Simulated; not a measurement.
# Ta2GaNi3: from a guess to a relaxed structure

Aim: relax a trial structure of Ta2GaNi3 and see where it ends.

Program: an electronic-structure code. Level of theory: DFT PBE, scalar-relativistic, plane waves, PAW. These are calculated values, not measurements.

## Step 1: Starting point

The structure is tetragonal, space group P4/mmm (No. 123). Conventional cell: a = 4.065 Å, b = 4.065 Å, c = 4.975 Å, α = 90.00°, β = 90.00°, γ = 90.00°. Around Ta (site symmetry mmm) lie 2 Ga at 2.03 Å. Ga (site symmetry 4/mmm) has 4 Ta at 2.03 Å as nearest neighbours. Ni (site symmetry 4/mmm) has 4 Ni at 2.03 Å as nearest neighbours. Ni (site symmetry mmm) has 2 Ni at 2.03 Å as nearest neighbours.

Coordinates:

```cif
data_structure
_symmetry_space_group_name_H-M 'P4/mmm'
_symmetry_Int_Tables_number 123
_cell_length_a 4.0655
_cell_length_b 4.0655
_cell_length_c 4.9755
_cell_angle_alpha 90.000
_cell_angle_beta 90.000
_cell_angle_gamma 90.000
_cell_volume 82.24
loop_
_atom_site_label
_atom_site_type_symbol
_atom_site_symmetry_multiplicity
_atom_site_Wyckoff_symbol
_atom_site_fract_x
_atom_site_fract_y
_atom_site_fract_z
_atom_site_occupancy
Ta1 Ta 2 f 0.00000 0.50000 0.00000 1
Ga1 Ga 1 c 0.50000 0.50000 0.00000 1
Ni1 Ni 1 b 0.00000 0.00000 0.50000 1
Ni2 Ni 2 e 0.00000 0.50000 0.50000 1
```

A structure generator made this guess: random cell by space group and Wyckoff sites (P4/mmm, No. 123). Its size is a rough estimate.

## Step 2: A first look at the guess

The input, input.yaml:

```yaml
crystal:
  lattice:
    - [4.06548642, 0.0, 0.0]
    - [0.0, 4.06548642, 0.0]
    - [0.0, 0.0, 4.97548296]
  atoms:
    - { symbol: Ta, position: [0.0, 0.5, 0.0] }
    - { symbol: Ta, position: [0.5, 0.0, 0.0] }
    - { symbol: Ga, position: [0.5, 0.5, 0.0] }
    - { symbol: Ni, position: [0.0, 0.0, 0.5], spin: 2.0 }
    - { symbol: Ni, position: [0.0, 0.5, 0.5], spin: 2.0 }
    - { symbol: Ni, position: [0.5, 0.0, 0.5], spin: 2.0 }
basis:
  ecutwfc: 420
kpoints:
  mp_grid: { grid: [4, 4, 4] }
hamiltonian:
  xc: pbe
scf:
  occupations: { method: gaussian, width: 0.1 }
  lower_state_search: "off"
output:
  forces: true
  stress: true
  eigenvalues: true
  populations: true
magnetization:
  spin_polarized: true
```

Run with:

```sh
$ dft run input.yaml --threads 1 --pin off --max-ram 2560MiB --backend cpu --events-out ev --progress --plain --runs-dir out
```

The log of the run, shortened:

```text
Warning: RAYON_NUM_THREADS=1 ignored (pool sized by the plan → 1); use --threads N
[...]
Pseudopotentials: kind: paw
Pseudopotential: Ta, paw, valence charge 13, recommended cutoff 420 eV (normal), Ta.paw
Pseudopotential: Ga, paw, valence charge 13, recommended cutoff 420 eV (normal), Ga.paw
Pseudopotential: Ni, paw, valence charge 18, recommended cutoff 420 eV (normal), Ni.paw
Functional definition: PBE
[...]
Crystal: 6 atoms, lattice volume = 82.236 Å³
Basis set: ecut = 420 eV, 1625 PW (Γ), exchange–correlation on 60×60×72 points (8 copies of the dense FFT grid, shifted against one another)
Bands: 60, of which v1, the nominal top of the filled ones, is band 47 counted from 1 (46 counted from 0)
[...]
  atom   3  Ga     0.00000000     0.00000000     0.00000000
  atom   4  Ni     0.00000000     0.00000000     0.00000000
  atom   5  Ni     0.00000000     0.00000000     0.00000000
  atom   6  Ni     0.00000000     0.00000000     0.00000000
[...]
--- Stress (GPa, compression-positive) ---
      122.734803       0.000000       0.000000
        0.000000     122.734803       0.000000
        0.000000       0.000000      -1.354551
  P = ⅓ Tr σ = 81.3717 GPa (813.717 kbar)
--- Band table (eV; the first three rows and the last of 36) ---
[...]
--- Löwdin populations: 6 sites ---
  site symbol       q [e]    m [muB]
     0     Ta     12.9920     0.0643
     1     Ta     12.9920     0.0643
     2     Ga     13.3703     0.0010
     3     Ni     17.7130     0.4694
     4     Ni     17.6515     0.3981
     5     Ni     17.6515     0.3981
  spilling = 0.006772 (of n_electrons = 93.000000)
```

It took 26 s on 1 thread of Arm Neoverse V1, shared host; peak memory 0.46 GiB.

Per atom:

| atom | moment in the atom's sphere (μB) | Löwdin electrons |
| --- | --- | --- |
| Ta1 | 0.02 | 12.99 |
| Ta2 | 0.02 | 12.99 |
| Ga3 | 0.00 | 13.37 |
| Ni4 | 0.48 | 17.71 |
| Ni5 | 0.39 | 17.65 |
| Ni6 | 0.39 | 17.65 |

The Löwdin counts miss 0.63 of the 93 electrons, which the atomic orbitals do not span, so they are no charges.

Read-out: pressure 81.4 GPa, largest force 0.00 eV/Å, gap on this mesh none (metal). A guess like this is first relaxed loosely on the coarse mesh.

## Step 3: Coarse relaxation

Edit input.yaml of step 2 so:

```diff
@@ -28 +28,6 @@
   spin_polarized: true
+relax:
+  adjacent_minimum: "off"
+  f_tol: 0.04
+  max_steps: 70
+  cell: { stress_tol: 0.4 }
```

Run with:

```sh
$ dft run input.yaml --threads 1 --pin off --max-ram 2560MiB --backend cpu --events-out ev --progress --plain --runs-dir out
```

The log of the run:

```text
Warning: RAYON_NUM_THREADS=1 ignored (pool sized by the plan → 1); use --threads N
Engine: dft, aarch64-unknown-linux-gnu
Pseudopotentials: kind: paw
Pseudopotential: Ta, paw, valence charge 13, recommended cutoff 420 eV (normal), Ta.paw
Pseudopotential: Ga, paw, valence charge 13, recommended cutoff 420 eV (normal), Ga.paw
Pseudopotential: Ni, paw, valence charge 18, recommended cutoff 420 eV (normal), Ni.paw
Functional definition: PBE
  parameter kappa = 0.804
  parameter beta = 0.06672455060314922
  exchange = pbe_x(kappa = kappa, mu = beta*pi^2/3)
  correlation = pbe_c(beta = beta)
Crystal: 6 atoms, lattice volume = 82.236 Å³
Basis set: ecut = 420 eV, 1625 PW (Γ), exchange–correlation on 60×60×72 points (8 copies of the dense FFT grid, shifted against one another)
Bands: 60, of which v1, the nominal top of the filled ones, is band 47 counted from 1 (46 counted from 0)
Symmetry: 16 space group operations
Space group: P4/mmm (ITA 123), of the structure as read, at distance tolerance 4.3e-5 Å
Magnetic group: BNS 123.339 (UNI 999), of the structure as read, at distance tolerance 4.3e-5 Å
k-points: 18 of 64
Non-local potential: Ta, projectors of the file, l = 0: 3, l = 1: 2, l = 2: 2, l = 3: 1
Non-local potential: Ga, projectors of the file, l = 0: 2, l = 1: 2, l = 2: 3, l = 3: 1
Non-local potential: Ni, projectors of the file, l = 0: 3, l = 1: 2, l = 2: 3, l = 3: 1
PAW form: soft (Blöchl's): semilocal exchange-correlation on the pseudo side does not see the compensation charge
PAW one-centre angular grid: Ta, 590 points (default); XC on 64 Gauss nodes
PAW one-centre angular grid: Ga, 590 points (default); XC on 64 Gauss nodes
PAW one-centre angular grid: Ni, 590 points (default); XC on 64 Gauss nodes
Initial density: superposition of atomic densities (chi_scale 0.1, normalization cell)
Starting moments: Σ|m| = 6 μB on 3 of 6 sites
Initial wavefunctions: pseudopotential atomic-orbital guess
Functional: x = pbe(κ = 0.804, μ = 0.2195149727645171), c = pbe(β = 0.06672455060314922)
SCF iter   1: F=—  HF=-41150.292536 eV  |F-HF|=—  |Δ(HF+E_count)|=         —  Δρ=1.85e-1 (↑6.92e-2 ↓1.85e-1)  dr2=1.55e1  dr2_m=1.12e1  M=1.647 μB ∫|m|=1.809 μB  β_m=0.30  ethr=3.10e-3  ⟨swp⟩=6.2  Hψ=7370  notcnv=0  defer=4
preconditioner: auto → Kerker (q_TF=auto, 2.785 Å⁻¹)  [metal: Δε(μ)=0.013 eV  Ē_g=10.026 eV  σ=0.100 eV  W_gap=0.07  n_scr=28 (ndim 8)  ℏωp=29.8 eV  f_vac=0.000  D(μ)=7.59/eV (n_scr^D=90)]
spin=Collinear: Kerker preconditioning applied to the charge; magnetization (m = ρ↑ − ρ↓) channel mixes plain (no charge-response kernel on spin).
SCF iter   2: F=—  HF=-41150.292141 eV  |F-HF|=—  |Δ(HF+E_count)|=   3.94e-4  Δρ=1.08e-1 (↑1.08e-1 ↓4.38e-2)  dr2=1.32e1  dr2_m=1.90e0  M=4.054 μB ∫|m|=4.173 μB  β_m=0.30  ethr=3.10e-3  ⟨swp⟩=2.9  Hψ=3831  notcnv=0  defer=173
SCF iter   3: F=—  HF=-41149.429447 eV  |F-HF|=—  |Δ(HF+E_count)|=   8.63e-1  Δρ=8.93e-2 (↑7.80e-2 ↓8.93e-2)  dr2=1.13e0  dr2_m=4.97e0  M=3.085 μB ∫|m|=3.180 μB  β_m=0.30  ethr=3.10e-3  ⟨swp⟩=2.3  Hψ=3403  notcnv=0  defer=166
SCF iter   4: F=—  HF=-41149.580620 eV  |F-HF|=—  |Δ(HF+E_count)|=   1.51e-1  Δρ=9.06e-2 (↑5.44e-2 ↓9.06e-2)  dr2=1.61e0  dr2_m=3.82e0  M=2.672 μB ∫|m|=2.773 μB  β_m=0.30  ethr=1.22e-3  ⟨swp⟩=2.2  Hψ=2899  notcnv=0  defer=169
Mixer restart at iter 4: flushing history
spin-set hold released at iteration 4 (the charge has settled, or the pull on large starting moments outlasts its swing): the magnetisation degrees of freedom join the quasi-Newton model from the next iteration; the mixer history was flushed
SCF iter   5: F=—  HF=-41149.735729 eV  |F-HF|=—  |Δ(HF+E_count)|=   1.55e-1  Δρ=5.23e-2 (↑5.23e-2 ↓3.69e-2)  dr2=9.67e-1  dr2_m=1.27e0  M=3.027 μB ∫|m|=3.107 μB  β_m=0.40  ethr=1.22e-3  ⟨swp⟩=2.6  Hψ=3083  notcnv=0  defer=166
SCF iter   6: F=—  HF=-41149.978980 eV  |F-HF|=—  |Δ(HF+E_count)|=   2.43e-1  Δρ=7.97e-2 (↑3.19e-2 ↓7.97e-2)  dr2=3.32e0  dr2_m=1.90e0  M=2.155 μB ∫|m|=2.291 μB  β_m=0.46  ethr=1.04e-3  ⟨swp⟩=2.6  Hψ=3317  notcnv=0  defer=171
SCF iter   7: F=—  HF=-41150.012897 eV  |F-HF|=—  |Δ(HF+E_count)|=   3.39e-2  Δρ=5.67e-2 (↑1.92e-2 ↓5.67e-2)  dr2=2.31e0  dr2_m=7.74e-1  M=1.724 μB ∫|m|=1.851 μB  β_m=0.38  ethr=1.04e-3  ⟨swp⟩=2.6  Hψ=3261  notcnv=0  defer=169
SCF iter   8: F=—  HF=-41149.930723 eV  |F-HF|=—  |Δ(HF+E_count)|=   8.22e-2  Δρ=8.69e-3 (↑8.69e-3 ↓8.14e-3)  dr2=2.82e-2  dr2_m=4.19e-2  M=1.797 μB ∫|m|=1.904 μB  β_m=0.63  ethr=1.04e-3  ⟨swp⟩=2.3  Hψ=2931  notcnv=0  defer=166
SCF iter   9: F=—  HF=-41149.940824 eV  |F-HF|=—  |Δ(HF+E_count)|=   1.01e-2  Δρ=4.75e-3 (↑2.95e-3 ↓4.75e-3)  dr2=1.03e-2  dr2_m=9.71e-3  M=1.559 μB ∫|m|=1.652 μB  β_m=0.82  ethr=3.03e-5  ⟨swp⟩=2.1  Hψ=2912  notcnv=0  defer=159
SCF iter  10: F=—  HF=-41149.947599 eV  |F-HF|=—  |Δ(HF+E_count)|=   6.78e-3  Δρ=1.68e-3 (↑8.04e-4 ↓1.68e-3)  dr2=3.18e-3  dr2_m=4.27e-4  M=1.438 μB ∫|m|=1.508 μB  β_m=0.91  ethr=1.11e-5  ⟨swp⟩=2.0  Hψ=2741  notcnv=0  defer=159
SCF iter  11: F=—  HF=-41149.948363 eV  |F-HF|=—  |Δ(HF+E_count)|=   7.63e-4  Δρ=2.12e-3 (↑4.93e-4 ↓2.12e-3)  dr2=5.24e-3  dr2_m=6.62e-4  M=1.372 μB ∫|m|=1.440 μB  β_m=0.95  ethr=3.41e-6  ⟨swp⟩=1.8  Hψ=2513  notcnv=0  defer=159
SCF iter  12: F=—  HF=-41149.948637 eV  |F-HF|=—  |Δ(HF+E_count)|=   2.74e-4  Δρ=2.69e-3 (↑6.43e-4 ↓2.69e-3)  dr2=8.55e-3  dr2_m=8.95e-4  M=1.360 μB ∫|m|=1.426 μB  β_m=0.78  ethr=3.41e-6  ⟨swp⟩=1.0  Hψ=2008  notcnv=0  defer=159
SCF iter  13: F=—  HF=-41149.948297 eV  |F-HF|=—  |Δ(HF+E_count)|=   3.40e-4  Δρ=9.20e-4 (↑1.76e-4 ↓9.20e-4)  dr2=7.32e-4  dr2_m=1.47e-4  M=1.371 μB ∫|m|=1.437 μB  β_m=0.61  ethr=3.41e-6  ⟨swp⟩=1.0  Hψ=1998  notcnv=0  defer=159
SCF iter  14: F=—  HF=-41149.948261 eV  |F-HF|=—  |Δ(HF+E_count)|=   3.56e-5  Δρ=1.35e-4 (↑1.35e-4 ↓1.11e-4)  dr2=4.70e-5  dr2_m=2.17e-6  M=1.371 μB ∫|m|=1.436 μB  β_m=0.58  ethr=7.87e-7  ⟨swp⟩=1.9  Hψ=2327  notcnv=0  defer=159
SCF iter  15: F=—  HF=-41149.948175 eV  |F-HF|=—  |Δ(HF+E_count)|=   8.69e-5  Δρ=8.55e-5 (↑8.19e-5 ↓8.55e-5)  dr2=2.31e-5  dr2_m=6.72e-7  M=1.367 μB ∫|m|=1.432 μB  β_m=0.79  ethr=5.06e-8  ⟨swp⟩=1.4  Hψ=2043  notcnv=0  defer=159
SCF iter  16: F=—  HF=-41149.948176 eV  |F-HF|=—  |Δ(HF+E_count)|=   1.78e-6  Δρ=1.51e-4 (↑6.77e-5 ↓1.51e-4)  dr2=2.86e-5  dr2_m=1.66e-6  M=1.364 μB ∫|m|=1.429 μB  β_m=0.69  ethr=2.48e-8  ⟨swp⟩=1.4  Hψ=2103  notcnv=0  defer=159
SCF iter  17: F=—  HF=-41149.948175 eV  |F-HF|=—  |Δ(HF+E_count)|=   1.33e-6  Δρ=4.72e-5 (↑4.72e-5 ↓4.32e-5)  dr2=5.17e-6  dr2_m=6.94e-8  M=1.364 μB ∫|m|=1.429 μB  β_m=0.62  ethr=2.48e-8  ⟨swp⟩=2.0  Hψ=2520  notcnv=0  defer=159
SCF iter  18: F=—  HF=-41149.948175 eV  |F-HF|=—  |Δ(HF+E_count)|=   2.22e-7  Δρ=1.42e-5 (↑1.38e-5 ↓1.42e-5)  dr2=5.42e-7  dr2_m=1.33e-8  M=1.363 μB ∫|m|=1.428 μB  β_m=0.81  ethr=5.56e-9  ⟨swp⟩=1.1  Hψ=1999  notcnv=0  defer=159
SCF iter  19: F=—  HF=-41149.948175 eV  |F-HF|=—  |Δ(HF+E_count)|=   6.25e-9  Δρ=9.58e-6 (↑6.58e-6 ↓9.58e-6)  dr2=1.85e-7  dr2_m=2.43e-9  M=1.363 μB ∫|m|=1.428 μB  β_m=0.87  ethr=5.83e-10  ⟨swp⟩=1.0  Hψ=1997  notcnv=0  defer=159
iter 20 did not close the SCF: its close was put off until two iterations running show no level that it waits for move by more than its bar (scf_convergence_deferred on its scf_iter line)
SCF iter  20: F=-41149.948175 eV  HF=-41149.948175 eV  |F-HF|=8.05e-9  |Δ(HF+E_count)|=   8.43e-9  Δρ=2.66e-6 (↑1.31e-6 ↓2.66e-6)  dr2=9.54e-9  dr2_m=4.31e-10  M=1.363 μB ∫|m|=1.428 μB  β_m=0.91  ethr=1.08e-10  ⟨swp⟩=10.1  Hψ=8109  notcnv=0
iter 21 did not close the SCF: its close was put off until two iterations running show no level that it waits for move by more than its bar (scf_convergence_deferred on its scf_iter line)
SCF iter  21: F=-41149.948175 eV  HF=-41149.948175 eV  |F-HF|=4.73e-9  |Δ(HF+E_count)|=  1.31e-10  Δρ=1.77e-6 (↑9.07e-7 ↓1.77e-6)  dr2=4.92e-9  dr2_m=2.17e-10  M=1.363 μB ∫|m|=1.428 μB  β_m=0.85  ethr=1.03e-11  ⟨swp⟩=2.2  Hψ=5767  notcnv=0
SCF iter  22: F=-41149.948175 eV  HF=-41149.948175 eV  |F-HF|=2.74e-9  |Δ(HF+E_count)|=  1.46e-10  Δρ=1.30e-6 (↑4.46e-7 ↓1.30e-6)  dr2=2.74e-9  dr2_m=1.55e-10  M=1.363 μB ∫|m|=1.428 μB  ethr=5.29e-12  ⟨swp⟩=2.0  Hψ=5477  notcnv=0
SCF 1 converged in 22 iterations: F = -41149.948175 eV  dr2 = 2.74e-9
relax step   1: F+E_penalty+E_count = -41149.94817472 eV  Δ(F+E_penalty+E_count) = +0.000e0 eV  max|allowed force component| = 4.667e-29 eV/Å  Δτ_max = 0.0000 Å  P = +81.372 GPa  Ω = 82.236 Å³  (22 SCF iters, dr2 threshold 1.00e-7 eV, accepted)
[... from here on, the SCF cycles and remarks between the steps are left out ...]
relax step   2: F+E_penalty+E_count = -41154.79160796 eV  Δ(F+E_penalty+E_count) = -4.843e0 eV  max|allowed force component| = 8.283e-30 eV/Å  Δτ_max = 0.0000 Å  P = +44.953 GPa  Ω = 90.382 Å³  energy of the carried Pulay correction = -5.729e-3 eV  (17 SCF iters, dr2 threshold 6.00e-7 eV, accepted)
relax step   3: F+E_penalty+E_count = -41157.62828597 eV  Δ(F+E_penalty+E_count) = -2.837e0 eV  max|allowed force component| = 8.250e-29 eV/Å  Δτ_max = 0.0000 Å  P = +22.014 GPa  Ω = 97.742 Å³  energy of the carried Pulay correction = -1.058e-2 eV  (19 SCF iters, dr2 threshold 6.00e-7 eV, accepted)
relax step   4: F+E_penalty+E_count = -41159.11655333 eV  Δ(F+E_penalty+E_count) = -1.488e0 eV  max|allowed force component| = 2.590e-29 eV/Å  Δτ_max = 0.0000 Å  P = +8.481 GPa  Ω = 102.798 Å³  energy of the carried Pulay correction = -1.391e-2 eV  (19 SCF iters, dr2 threshold 6.00e-7 eV, accepted)
relax step   5: F+E_penalty+E_count = -41159.34953126 eV  Δ(F+E_penalty+E_count) = -2.330e-1 eV  max|allowed force component| = 8.161e-29 eV/Å  Δτ_max = 0.0000 Å  P = -3.879 GPa  Ω = 109.744 Å³  energy of the carried Pulay correction = -1.803e-2 eV  (18 SCF iters, dr2 threshold 6.00e-7 eV, accepted)
relax step   6: F+E_penalty+E_count = -41159.39845539 eV  Δ(F+E_penalty+E_count) = -4.892e-2 eV  max|allowed force component| = 1.132e-28 eV/Å  Δτ_max = 0.0000 Å  P = +0.685 GPa  Ω = 106.804 Å³  energy of the carried Pulay correction = -1.640e-2 eV  (15 SCF iters, dr2 threshold 6.00e-7 eV, accepted)
relax step   7: F+E_penalty+E_count = -41159.40165314 eV  Δ(F+E_penalty+E_count) = -3.198e-3 eV  max|allowed force component| = 2.932e-29 eV/Å  Δτ_max = 0.0000 Å  P = +0.010 GPa  Ω = 107.348 Å³  energy of the carried Pulay correction = -1.667e-2 eV  (15 SCF iters, dr2 threshold 6.00e-7 eV, accepted)
relax step   8: F+E_penalty+E_count = -41159.71241975 eV  Δ(F+E_penalty+E_count) = -3.108e-1 eV  max|allowed force component| = 2.071e-29 eV/Å  Δτ_max = 0.0000 Å  P = +4.434 GPa  Ω = 107.348 Å³  stress off target by 6.31e0 GPa  SCF on the basis re-selected at this cell (its energy is not comparable with the rows above)  (17 SCF iters)
relax step   9: F+E_penalty+E_count = -41159.78939232 eV  Δ(F+E_penalty+E_count) = -7.697e-2 eV  max|allowed force component| = 1.203e-29 eV/Å  Δτ_max = 0.0000 Å  P = +1.390 GPa  Ω = 110.257 Å³  energy of the carried Pulay correction = -1.028e-3 eV  (14 SCF iters, dr2 threshold 6.00e-7 eV, accepted)
relax step  10: F+E_penalty+E_count = -41159.79859710 eV  Δ(F+E_penalty+E_count) = -9.205e-3 eV  max|allowed force component| = 9.233e-29 eV/Å  Δτ_max = 0.0000 Å  P = +0.014 GPa  Ω = 111.745 Å³  energy of the carried Pulay correction = -1.690e-3 eV  (12 SCF iters, dr2 threshold 6.00e-7 eV, accepted)
relax step  11: F+E_penalty+E_count = -41159.79993597 eV  Δ(F+E_penalty+E_count) = -1.339e-3 eV  max|allowed force component| = 9.519e-29 eV/Å  Δτ_max = 0.0000 Å  P = -0.011 GPa  Ω = 111.745 Å³  stress off target by 1.64e-2 GPa  SCF on the basis re-selected at this cell (its energy is not comparable with the rows above)  (10 SCF iters)
basis re-selected at this cell: Δ(F+E_penalty+E_count) = -1.339e-3 eV, ΔP = -0.025 GPa vs the last step (what re-selecting the basis moved, of the pressure what is left beyond the Pulay correction that the steps carried, after the strain that the cell walked since its last selection, with what the two solves' SCF thresholds leave and, on support functions, any second-order correction that the steps lacked; it is no measure of the basis error at this ecutwfc). This SCF's stress stands 1.64e-2 GPa from its target on what of the cell is left free (relax.cell.stress_tol is 4.00e-1 GPa) and its largest allowed force component is 9.52e-29 eV/Å (relax.f_tol is 4.00e-2 eV/Å): within both
SCF converged after 10 iterations
Magnetization: 0.9700 μB (46.9850 up, 46.0150 down)
Absolute magnetization: 0.9759 μB (∫|ρ↑−ρ↓|, with the PAW one-centre terms)
Spin contamination: 0.0140 ħ² per cell (⟨S²⟩ above its minimum at these occupations)
Per-site moments (μB) at R_I (Å): [(0.10088442321974658, 0.9570708042604383), (0.10088442321974596, 0.9570708042604383), (0.005670370869439461, 1.0121244242962992), (0.2943964313011338, 1.0121244242962992), (0.11729428709178881, 0.9570708042604383), (0.11729428709178906, 0.9570708042604383)]
Free energy (F): -41159.799936 eV
Harris-Foulkes:  -41159.799936 eV  (|F-HF|=2.91e-10)
Internal energy: -41159.752176 eV  (E = F + TS)
E sigma→0 (E₀):  -41159.776056 eV
Entropy (-TS):   -0.047760 eV (-7.960 meV/atom)
Fermi energy:    12.068320 eV
--- Per-component energies (eV) ---
  E_band       = -1561.066449
  E_kinetic    = 1689.431385
  E_local      = -17233.931862  (includes V_loc(G=0)·N_el)
  E_nonlocal   = 2366.647674
  E_hartree    = 7310.025678
  E_xc         = -754.282557
  E_vxc        = -785.407514  (∫ρ·V_xc dr)
  E_paw        = -23673.356302  (= ΣΔE_a)
  E_vpaw       = -2217.861961  (= ΣTr[D̂ρ^β])
  E_aug_tail   = 0.001813  (compensation charges beyond the density's cutoff)
  E_ewald      = -10864.288004
  E_smearing   = -0.047760  (= −TS)
  E_closure    = -0.000000  (closes the sum)
  Σ components = -41159.799936   (vs F -41159.799936, Δ=0.00e0)
--- Forces (eV/Å), atoms counted from 1 ---
  atom   1  Ta    -0.00000000     0.00000000     0.00000000
  atom   2  Ta    -0.00000000    -0.00000000     0.00000000
  atom   3  Ga    -0.00000000    -0.00000000    -0.00000000
  atom   4  Ni     0.00000000     0.00000000     0.00000000
  atom   5  Ni     0.00000000     0.00000000     0.00000000
  atom   6  Ni     0.00000000    -0.00000000     0.00000000
  max |Σ_I F_I| component: 1.86e-28 eV/Å
--- Stress (GPa, compression-positive) ---
       -0.016356       0.000000      -0.000000
        0.000000      -0.016356      -0.000000
       -0.000000      -0.000000       0.000384
  P = ⅓ Tr σ = -0.0108 GPa (-0.108 kbar)
--- Band table (eV; the first three rows and the last of 36) ---
  k-point 0 ↑: bands = ["-91.0628", "-91.0624", "-90.7125", "-56.1619", "-56.1548", "-52.0391", "-52.0388", "-51.3061", "-51.3061", "-51.0936", "-51.0936", "-51.0920", "-51.0821", "-51.0821", "-22.7512", "-22.7512", "-22.7274", "-22.7065", "-22.6233", "-22.6233", "-2.5471", "-2.3970", "-2.3654", "-2.3345", "-2.3345", "3.6571", "7.0081", "7.7630", "8.4387", "8.6828", "8.6828", "9.4216", "9.4304", "9.5060", "9.5060", "9.7864", "10.7700", "11.1889", "11.2128", "11.3434", "11.3434", "11.4810", "11.4810", "11.5567", "11.7609", "12.1833", "12.3736", "13.5282", "13.7045", "13.7045", "14.1585", "14.6728", "14.6728", "15.4116", "15.9357", "15.9357", "16.4307", "17.0729", "17.7454", "19.0466"]
[... 3 lines left out ...]
--- Relaxed structure (9 steps of the walk, 9 accepted, 2 SCFs on fresh bases) ---
  F+E_penalty+E_count = -41159.79993597 eV   max|allowed force component| = 9.519e-29 eV/Å   (the final SCF, on the basis selected at the relaxed cell)
  cell:  # Å, volume = 111.7455 Å³
    - [4.907269935982057, -8.28242301516159e-33, 0.0]
    - [-8.28242301516159e-33, 4.907269935982057, 0.0]
    - [0.0, 0.0, 4.640343293383944]
  atoms:
    - { symbol: Ta, position: [1.706021810128631e-35, 0.5, 0.0] }
    - { symbol: Ta, position: [0.5, 1.627978131197979e-36, 0.0] }
    - { symbol: Ga, position: [0.5, 0.5, 0.0] }
    - { symbol: Ni, position: [-3.0326920669740423e-35, -3.5454575906922984e-36, 0.5000000000000001] }
    - { symbol: Ni, position: [5.989051199446043e-36, 0.5, 0.5000000000000001] }
    - { symbol: Ni, position: [0.5, 3.111265835727711e-36, 0.5000000000000001] }
--- Löwdin populations: 6 sites ---
  site symbol       q [e]    m [muB]
     0     Ta     12.7363     0.2317
     1     Ta     12.7363     0.2317
     2     Ga     13.7619     0.0096
     3     Ni     17.7296     0.2836
     4     Ni     17.6954     0.1035
     5     Ni     17.6954     0.1035
  spilling = 0.006937 (of n_electrons = 93.000000)
```

It took 4.2 min on 1 thread of Arm Neoverse V1, shared host; peak memory 0.55 GiB.

The steps of the relaxation:

| step | E - E(step 1) (eV/cell) | largest force component (eV/Å) | pressure (GPa) | volume (Å³) |
| --- | --- | --- | --- | --- |
| 1 | 0.0000 | 0.0000 | 81.37 | 82.24 |
| 2 | -4.8434 | 0.0000 | 44.95 | 90.38 |
| 3 | -7.6801 | 0.0000 | 22.01 | 97.74 |
| 4 | -9.1684 | 0.0000 | 8.48 | 102.80 |
| 5 | -9.4014 | 0.0000 | -3.88 | 109.74 |
| 6 | -9.4503 | 0.0000 | 0.69 | 106.80 |
| 7 | -9.4535 | 0.0000 | 0.01 | 107.35 |
| 8 | -9.7642 | 0.0000 | 4.43 | 107.35 |
| 9 | -9.8412 | 0.0000 | 1.39 | 110.26 |
| 10 | -9.8504 | 0.0000 | 0.01 | 111.75 |
| 11 | -9.8518 | 0.0000 | -0.01 | 111.75 |

Step 1 is the start. Steps 8, 11 each repeat the geometry before them on a plane-wave basis chosen anew, so the energy can jump there without any move.

|  | before | after | change |
| --- | --- | --- | --- |
| a (Å) | 4.065 | 4.907 | +20.7 % |
| b (Å) | 4.065 | 4.907 | +20.7 % |
| c (Å) | 4.975 | 4.640 | -6.7 % |
| volume (Å³/atom) | 13.71 | 18.62 | +35.9 % |
| shortest distance (Å) | 2.033 | 2.320 | +14.1 % |
| space group (0.01 Å) | P4/mmm | P4/mmm | same |

The run keeps the 16 symmetry operations of the start, so it could not have lowered the symmetry.

Per atom:

| atom | moment in the atom's sphere (μB) | Löwdin electrons |
| --- | --- | --- |
| Ta1 | 0.10 | 12.74 |
| Ta2 | 0.10 | 12.74 |
| Ga3 | 0.01 | 13.76 |
| Ni4 | 0.29 | 17.73 |
| Ni5 | 0.12 | 17.70 |
| Ni6 | 0.12 | 17.70 |

The Löwdin counts miss 0.65 of the 93 electrons, which the atomic orbitals do not span, so they are no charges.

(Part 1 of 2 ends here.)
